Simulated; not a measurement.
# Relaxation of Si3Te

Aim: in Si3Te, a borrowed structure type, volume estimated, relax cell and atoms, then read levels, charges and fields where it ends.

All numbers below are computed with an electronic-structure code (DFT, r2SCAN, no spin polarisation, plane waves, PAW).

### 1 The system as given

Symmetry: P6_3mc, No. 186, hexagonal system. The conventional cell has a = 4.714 Å, b = 4.714 Å, c = 7.174 Å, α = 90.00°, β = 90.00°, γ = 120.00°. Around Si (site symmetry m) lie 2 Si at 2.14 Å. Te (site symmetry 3m) is surrounded by 9 Si at 2.65 to 2.69 Å.

As a file:

```cif
data_structure
_symmetry_space_group_name_H-M 'P 1'
_symmetry_Int_Tables_number 1
_cell_length_a 4.7138
_cell_length_b 4.7138
_cell_length_c 7.1742
_cell_angle_alpha 90.000
_cell_angle_beta 90.000
_cell_angle_gamma 120.000
_cell_volume 138.06
loop_
_atom_site_label
_atom_site_type_symbol
_atom_site_fract_x
_atom_site_fract_y
_atom_site_fract_z
_atom_site_occupancy
Si1 Si 0.81800 0.18200 0.08300 1
Si2 Si 0.63600 0.81800 0.58300 1
Si3 Si 0.81800 0.63600 0.08300 1
Si4 Si 0.18200 0.81800 0.58300 1
Si5 Si 0.36400 0.18200 0.08300 1
Si6 Si 0.18200 0.36400 0.58300 1
Te1 Te 0.33330 0.66670 0.25000 1
Te2 Te 0.66660 0.33330 0.75000 1
```

It starts from an earlier solution of the starting cell (checkpoint.read).

### 2 Relaxing

input.yaml reads:

```yaml
crystal:
  lattice:
    - [4.713836, 0.0, 0.0]
    - [-2.356918, 4.082305, 0.0]
    - [0.0, 0.0, 7.174217]
  atoms:
    - { symbol: Si, position: [0.818, 0.182, 0.083] }
    - { symbol: Si, position: [0.636, 0.818, 0.583] }
    - { symbol: Si, position: [0.818, 0.636, 0.083] }
    - { symbol: Si, position: [0.182, 0.818, 0.583] }
    - { symbol: Si, position: [0.364, 0.182, 0.083] }
    - { symbol: Si, position: [0.182, 0.364, 0.583] }
    - { symbol: Te, position: [0.3333, 0.6667, 0.25] }
    - { symbol: Te, position: [0.6666, 0.3333, 0.75] }
  symmetry: { tolerance: 0.0003 }
kpoints:
  mp_grid: { grid: [8, 8, 5], shift: [0, 0, 0] }
magnetization:
  spin_polarized: false
scf:
  occupations: { method: fermi_dirac }
  lower_state_search: "off"
hamiltonian:
  pseudopotentials: { kind: paw }
  xc: r2scan
basis:
  ecutwfc: 500
  fft_grid_basis: typed
relax:
  max_steps: 40
  cell: { p_target: 0.0 }
output:
  forces: true
  stress: true
  eigenvalues: true
  bader: true
  populations: true
  elf: true
  write_potential: true
  volumetric_format: npy
  dos:
    e_range: [-12, 8]
    de: 0.05
    projected: { site_lists: { Si: [Si], Te: [Te] } }
checkpoint:
  read: saved_state
```

Launch:

```sh
$ dft run input.yaml --threads 2 --pin off --max-ram 2560MiB --backend cpu --events-out ev --progress --plain --runs-dir out
```

Standard output:

```text
Warning: the atoms were moved onto the symmetric positions of the space group found under crystal.symmetry.tolerance 3.0e-4 (fractional; no operation is sought that the atoms, as they stand in a round, miss by more than twice it, and no atom is moved by as much as it), and the run uses the moved positions. Before a round's move an operation carried an atom to 4.12e-4 Å from where it should land, the largest such distance. Atom 6 (counting from 0) moved farthest, by 2.72e-4 Å; the longest move in fractions of the cell, of whichever atom, is 0.24 of the tolerance, in 1 round. To run the atoms as typed, lower crystal.symmetry.tolerance until the operations that they miss are no longer found, or set crystal.symmetry.detect: false (a key that needs symmetry detection or time reversal refuses this as the deck is read). The positions used, in the order of the run's atom list: position: [0.8180000000000001, 0.182, 0.083]; position: [0.6359999999999999, 0.818, 0.583]; position: [0.8180000000000001, 0.636, 0.083]; position: [0.18200000000000002, 0.818, 0.583]; position: [0.364, 0.182, 0.083]; position: [0.18200000000000002, 0.364, 0.583]; position: [0.3333333333333333, 0.6666666666666666, 0.25]; position: [0.6666666666666667, 0.3333333333333333, 0.75]; The lattice was moved too: crystal.lattice misses the space group found at crystal.symmetry.tolerance 3.0e-4 in a digit that the deck types, which is why this is a warning: making the lattice exact moves one of its numbers by a whole unit of that number's last typed decimal, or more. The operation that it misses by the most changes a squared length by the fraction 1.39e-6. The run uses the lattice that is a stretch of the typed one, with no rotation, onto the one that keeps every operation to a double's rounding (on a very oblique basis the stretch itself rounds by more); the deck's lattice vector that moved farthest moved by 1.89e-6 Å. To run the lattice as typed, set crystal.symmetry.tolerance under 1.38e-6, the least fraction by which an operation that the lattice misses changes a squared length (the same key also sets how far an atom may lie from its image, so lowering it can lose operations that the atoms keep only within it), or set crystal.symmetry.detect: false, as for the atoms. crystal.lattice made exact, in Å and degrees: [[4.713837890664534, 0.0, 0.0], [-2.356918945332267, 4.082303362637139, 0.0], [0.0, 0.0, 7.174217]]. Pasted over the deck's crystal.lattice, beside positions in fractional coordinates, it runs the same cell (given as lengths and angles, that cell in the form's own orientation, a rigid turn of the misfit's size from the one run here, for which a checkpoint.post_process_only pass over this run's state can be refused: where this run relaxes nothing, give such a pass this deck's own crystal.lattice, as typed; behind a relaxation, as crystal.lattice, the state's own cell, identity.cell in its checkpoint.json), and a matrix so pasted ends this notice, except on a very skew basis of the lattice, where the rounding of the pasted numbers themselves can read as a misfit: the cell is then moved again, and that move is told again. The lattice as run is in this notice's lattice.as_run_ang field (Run.prep()["deck_notices"] in Python, the deck_notice line of an events file, deck_notices of dft run --dry-run=json, or deck_notices in record.json in the deck's checkpoint.write directory).
Warning: RAYON_NUM_THREADS=2 ignored (pool sized by the plan → 2); use --threads N
Engine: dft, aarch64-unknown-linux-gnu
Pseudopotentials: kind: paw
Pseudopotential: Si, paw, valence charge 4, recommended cutoff 500 eV (meta_gga), Si.paw
Pseudopotential: Te, paw, valence charge 16, recommended cutoff 500 eV (meta_gga), Te.paw
Functional definition: r2SCAN
  parameter k0 = 0.174
  parameter k1 = 0.065
  parameter a1 = 4.9479
  exchange = r2scan_x(k0 = k0, k1 = k1, a1 = a1)
  correlation = r2scan_c
Crystal: 8 atoms, lattice volume = 138.056 Å³
Basis set: ecut = 500 eV, 3537 PW (Γ), exchange–correlation on 144×144×216 points (64 copies of the dense FFT grid, shifted against one another)
Bands: 36, of which v1, the nominal top of the filled ones, is band 28 counted from 1 (27 counted from 0)
Symmetry: 12 space group operations
Space group: P63mc (ITA 186), of the structure as read, at distance tolerance 1.6e-3 Å
k-points: 30 of 320 (time reversal used)
Non-local potential: Si, projectors of the file, l = 0: 2, l = 1: 2, l = 2: 2
Non-local potential: Te, projectors of the file, l = 0: 2, l = 1: 2, l = 2: 2, l = 3: 2
PAW form: soft (Blöchl's): semilocal exchange-correlation on the pseudo side does not see the compensation charge
PAW frozen core: Si, regenerated for the run's functional (the file was generated under x = pbe(κ = 0.804, μ = 0.2195149727645171), c = pbe(β = 0.06672455060314922))
PAW frozen core: Te, regenerated for the run's functional (the file was generated under x = pbe(κ = 0.804, μ = 0.2195149727645171), c = pbe(β = 0.06672455060314922))
PAW one-centre angular grid: Si, 302 points (default); XC on 160 Gauss nodes
PAW one-centre angular grid: Te, 590 points (default); XC on 160 Gauss nodes
Initial density: read from a saved state, or passed on in memory by an earlier SCF of this step, an earlier step, the calling program or the single point that the run made first
Initial wavefunctions: pseudopotential atomic-orbital guess
Functional: x = r2scan, c = r2scan; τ floored in thin density (d = 2e-4 eV/Å³)
iter 1 solved again at ethr=2.02e-5 eV; its pass at ethr=3.10e-3 eV (dr2=1.13e-2 eV) is discarded
SCF iter   1: F=-17811.139116 eV  HF=-17811.144967 eV  |F-HF|=5.85e-3  |Δ(HF+E_count)|=         —  Δρ=2.00e-3  dr2=9.95e-3  dr2_τ=1.30e-4  ethr=2.02e-5  ⟨swp⟩=2.5  Hψ=7722  notcnv=0
preconditioner: auto → Kerker (q_TF=auto, 2.347 Å⁻¹)  [metal: Δε(μ)=0.084 eV  Ē_g=9.016 eV  σ=0.100 eV  W_gap=0.20  n_scr=34 (ndim 8)  ℏωp=19.0 eV  f_vac=0.000  D(μ)=3.25/eV (n_scr^D=22)]
SCF iter   2: F=-17811.141769 eV  HF=-17811.143800 eV  |F-HF|=2.03e-3  |Δ(HF+E_count)|=   1.17e-3  Δρ=1.18e-3  dr2=3.52e-3  dr2_τ=1.48e-5  ethr=1.78e-5  ⟨swp⟩=1.0  Hψ=1200  notcnv=0
SCF iter   3: F=-17811.143034 eV  HF=-17811.143046 eV  |F-HF|=1.14e-5  |Δ(HF+E_count)|=   7.55e-4  Δρ=1.66e-4  dr2=7.11e-5  dr2_τ=1.09e-6  ethr=6.29e-6  ⟨swp⟩=2.0  Hψ=1645  notcnv=0
SCF iter   4: F=-17811.143050 eV  HF=-17811.143050 eV  |F-HF|=2.69e-7  |Δ(HF+E_count)|=   3.73e-6  Δρ=8.05e-5  dr2=1.63e-5  dr2_τ=8.43e-8  ethr=1.27e-7  ⟨swp⟩=2.0  Hψ=1544  notcnv=0
SCF iter   5: F=-17811.143053 eV  HF=-17811.143053 eV  |F-HF|=7.81e-8  |Δ(HF+E_count)|=   3.25e-6  Δρ=1.86e-5  dr2=7.33e-7  dr2_τ=6.22e-9  ethr=2.91e-8  ⟨swp⟩=2.0  Hψ=1619  notcnv=0
SCF iter   6: F=-17811.143053 eV  HF=-17811.143053 eV  |F-HF|=4.15e-10  |Δ(HF+E_count)|=   1.77e-7  Δρ=5.65e-6  dr2=5.06e-8  dr2_τ=1.39e-9  ethr=1.79e-10  ⟨swp⟩=11.6  Hψ=8111  notcnv=0
SCF 1 converged in 6 iterations: F = -17811.143053 eV  dr2 = 5.06e-8
relax step   1: F+E_penalty+E_count = -17811.14305302 eV  Δ(F+E_penalty+E_count) = +0.000e0 eV  max|allowed force component| = 5.509e0 eV/Å  Δτ_max = 0.0000 Å  P = +34.314 GPa  Ω = 138.056 Å³  (6 SCF iters, dr2 threshold 1.00e-7 eV, accepted)
Crystal: 8 atoms, lattice volume = 154.260 Å³
Basis set: ecut = 500 eV, 3909 PW (Γ), exchange–correlation on 144×144×216 points (64 copies of the dense FFT grid, shifted against one another)
Initial density: handed on by an earlier stage of this run
Initial wavefunctions: those handed on with the density
iter 1 solved again at ethr=9.87e-4 eV; its pass at ethr=3.10e-3 eV (dr2=5.53e-1 eV) is discarded
SCF iter   1: F=-17814.580508 eV  HF=-17814.533178 eV  |F-HF|=4.73e-2  |Δ(HF+E_count)|=         —  Δρ=1.26e-2  dr2=5.64e-1  dr2_τ=1.80e-1  ethr=9.87e-4  ⟨swp⟩=1.0  Hψ=6391  notcnv=0
preconditioner: auto → Kerker (q_TF=auto, 2.304 Å⁻¹)  [metal: Δε(μ)=0.012 eV  Ē_g=8.402 eV  σ=0.100 eV  W_gap=0.03  n_scr=34 (ndim 8)  ℏωp=17.9 eV  f_vac=0.004  D(μ)=3.62/eV (n_scr^D=22)]
SCF iter   2: F=-17814.732600 eV  HF=-17814.900745 eV  |F-HF|=1.68e-1  |Δ(HF+E_count)|=   3.68e-1  Δρ=7.98e-3  dr2=2.29e-1  dr2_τ=1.45e-4  ethr=9.87e-4  ⟨swp⟩=2.7  Hψ=1885  notcnv=0
SCF iter   3: F=-17814.827552 eV  HF=-17814.830778 eV  |F-HF|=3.23e-3  |Δ(HF+E_count)|=   7.00e-2  Δρ=1.66e-3  dr2=6.53e-3  dr2_τ=3.42e-4  ethr=4.08e-4  ⟨swp⟩=2.1  Hψ=1920  notcnv=0
SCF iter   4: F=-17814.829991 eV  HF=-17814.830012 eV  |F-HF|=2.16e-5  |Δ(HF+E_count)|=   7.65e-4  Δρ=6.72e-4  dr2=1.18e-3  dr2_τ=8.97e-6  ethr=1.17e-5  ⟨swp⟩=2.0  Hψ=2063  notcnv=0
SCF iter   5: F=-17814.830182 eV  HF=-17814.830201 eV  |F-HF|=1.85e-5  |Δ(HF+E_count)|=   1.88e-4  Δρ=2.22e-4  dr2=1.70e-4  dr2_τ=1.85e-6  ethr=2.10e-6  ⟨swp⟩=2.8  Hψ=1767  notcnv=0
SCF iter   6: F=-17814.830220 eV  HF=-17814.830226 eV  |F-HF|=5.80e-6  |Δ(HF+E_count)|=   2.50e-5  Δρ=8.33e-5  dr2=1.75e-5  dr2_τ=1.15e-7  ethr=3.03e-7  ⟨swp⟩=2.0  Hψ=1588  notcnv=0
SCF iter   7: F=-17814.830224 eV  HF=-17814.830225 eV  |F-HF|=6.64e-7  |Δ(HF+E_count)|=   5.99e-7  Δρ=2.16e-5  dr2=1.33e-6  dr2_τ=1.06e-8  ethr=3.12e-8  ⟨swp⟩=2.2  Hψ=1484  notcnv=0
SCF iter   8: F=-17814.830225 eV  HF=-17814.830225 eV  |F-HF|=1.95e-8  |Δ(HF+E_count)|=   1.97e-7  Δρ=6.50e-6  dr2=1.07e-7  dr2_τ=6.85e-10  ethr=1.43e-9  ⟨swp⟩=11.8  Hψ=8580  notcnv=0
SCF 2 converged in 8 iterations: F = -17814.830225 eV  dr2 = 1.07e-7
relax step   2: F+E_penalty+E_count = -17814.83022474 eV  Δ(F+E_penalty+E_count) = -3.687e0 eV  max|allowed force component| = 2.631e0 eV/Å  Δτ_max = 0.0668 Å  P = +15.449 GPa  Ω = 154.260 Å³  energy of the carried Pulay correction = -1.972e-3 eV  (8 SCF iters, dr2 threshold 8.00e-7 eV, accepted)
Crystal: 8 atoms, lattice volume = 166.465 Å³
Basis set: ecut = 500 eV, 4175 PW (Γ), exchange–correlation on 144×144×216 points (64 copies of the dense FFT grid, shifted against one another)
iter 1 solved again at ethr=4.67e-4 eV; its pass at ethr=3.10e-3 eV (dr2=2.62e-1 eV) is discarded
SCF iter   1: F=-17816.430169 eV  HF=-17816.165292 eV  |F-HF|=2.65e-1  |Δ(HF+E_count)|=         —  Δρ=8.52e-3  dr2=2.69e-1  dr2_τ=2.56e-1  ethr=4.67e-4  ⟨swp⟩=1.0  Hψ=6348  notcnv=0
preconditioner: auto → Kerker (q_TF=auto, 2.275 Å⁻¹)  [metal: Δε(μ)=0.031 eV  Ē_g=8.107 eV  σ=0.100 eV  W_gap=0.08  n_scr=34 (ndim 8)  ℏωp=17.3 eV  f_vac=0.008  D(μ)=4.25/eV (n_scr^D=22)]
SCF iter   2: F=-17816.509091 eV  HF=-17816.593952 eV  |F-HF|=8.49e-2  |Δ(HF+E_count)|=   4.29e-1  Δρ=5.65e-3  dr2=1.18e-1  dr2_τ=1.08e-4  ethr=4.67e-4  ⟨swp⟩=2.0  Hψ=1980  notcnv=0
SCF iter   3: F=-17816.557830 eV  HF=-17816.560670 eV  |F-HF|=2.84e-3  |Δ(HF+E_count)|=   3.33e-2  Δρ=1.47e-3  dr2=4.89e-3  dr2_τ=3.95e-4  ethr=2.11e-4  ⟨swp⟩=2.0  Hψ=1925  notcnv=0
SCF iter   4: F=-17816.559880 eV  HF=-17816.560042 eV  |F-HF|=1.62e-4  |Δ(HF+E_count)|=   6.28e-4  Δρ=6.03e-4  dr2=8.73e-4  dr2_τ=6.20e-6  ethr=8.74e-6  ⟨swp⟩=2.1  Hψ=2004  notcnv=0
SCF iter   5: F=-17816.560099 eV  HF=-17816.560107 eV  |F-HF|=8.39e-6  |Δ(HF+E_count)|=   6.53e-5  Δρ=1.95e-4  dr2=1.19e-4  dr2_τ=9.44e-7  ethr=1.56e-6  ⟨swp⟩=2.8  Hψ=2077  notcnv=0
SCF iter   6: F=-17816.560134 eV  HF=-17816.560137 eV  |F-HF|=2.24e-6  |Δ(HF+E_count)|=   2.92e-5  Δρ=6.42e-5  dr2=1.17e-5  dr2_τ=7.07e-8  ethr=2.12e-7  ⟨swp⟩=2.3  Hψ=1877  notcnv=0
SCF iter   7: F=-17816.560137 eV  HF=-17816.560138 eV  |F-HF|=3.80e-7  |Δ(HF+E_count)|=   9.75e-7  Δρ=1.92e-5  dr2=1.11e-6  dr2_τ=6.60e-9  ethr=2.09e-8  ⟨swp⟩=2.3  Hψ=1597  notcnv=0
SCF iter   8: F=-17816.560137 eV  HF=-17816.560137 eV  |F-HF|=3.89e-8  |Δ(HF+E_count)|=   9.24e-8  Δρ=6.89e-6  dr2=1.34e-7  dr2_τ=5.09e-10  ethr=1.43e-9  ⟨swp⟩=11.7  Hψ=8528  notcnv=0
SCF 3 converged in 8 iterations: F = -17816.560137 eV  dr2 = 1.34e-7
```

(Continued in part 2 of 2.)

Time and hardware: the run behind this (8 atoms in its input) took 11 min of wall time on 2 threads of Arm Neoverse N1, with a peak memory of 0.9 GiB. The host was shared, so the time is rough. The program was a development build.
